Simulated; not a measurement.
Predict the output of the script below (the Python package of the program (0.2.0)).

Script `bde_c2h4brclsi.py`:
```python
'''Cost of removing each kind of hydrogen from C2H4BrClSi, fragments frozen.'''

import dft as az


def energy(molecule, charge=0, unpaired=0):
    calc = molecule.calculation().basis(gaussian='cc-pVDZ').functional('r2scan0')
    if charge:
        calc = calc.charge(charge)
    if unpaired:
        calc = calc.spin('collinear', total=unpaired)
    return calc.run().report['free_energy_ev']

def without(molecule, index):
    rest = az.Crystal.molecule()
    for i, site in enumerate(molecule.cartesian_sites):
        if i != index:
            rest = rest.atom(site.symbol, site.position_ang)
    return rest


def main() -> None:
    geometry_ang = [
        ('Cl', (1.3204, -2.0455, -0.396)),
        ('C', (0.1622, -0.6534, -0.6478)),
        ('Br', (-0.836, -0.7173, -2.31)),
        ('C', (0.6613, 0.6977, -0.1477)),
        ('Si', (-0.8035, -0.1378, 0.8142)),
        ('H', (0.2785, 1.5947, -0.6721)),
        ('H', (1.5363, 0.7783, 0.4168)),
        ('H', (-1.9541, 0.768, 0.6786)),
        ('H', (-0.2766, -0.331, 2.2467)),
    ]
    molecule = az.Crystal.molecule()
    for symbol, xyz in geometry_ang:
        molecule = molecule.atom(symbol, xyz)

    whole = energy(molecule, 0)
    hydrogen = energy(az.Crystal.molecule().atom('H', (0, 0, 0)), 0, 1)
    print(f'E(molecule) = {whole:.5f} eV, E(H) = {hydrogen:.5f} eV')
    for index in [6, 8]:
        radical = energy(without(molecule, index), 0, 1)
        print(f'H{index}: homolysis {96.485332 * (radical + hydrogen - whole):.1f} kJ/mol')
        anion = energy(without(molecule, index), -1)
        print(f'H{index}: loss of a proton {96.485332 * (anion - whole):.1f} kJ/mol')


if __name__ == '__main__':
    main()
```

Output of `python bde_c2h4brclsi.py`:
```text
E(molecule) = -92579.55001 eV, E(H) = -13.58463 eV
H6: homolysis 465.9 kJ/mol
H6: loss of a proton 1609.5 kJ/mol
H8: homolysis 359.9 kJ/mol
H8: loss of a proton 1509.4 kJ/mol
```

Total energies depend on the basis set; only differences at equal settings carry meaning. The geometry is a force-field or estimated start, not a minimum of this method, and the basis set is short of its limit. All parts are taken at fixed geometry, without zero-point energy. The spin-orbit lowering of heavy atoms is left out. Anions want diffuse functions, which this basis lacks. Hardware and time: 95 s on 1 thread of Arm Neoverse V1, on a shared host, peak memory 0.5 GiB.
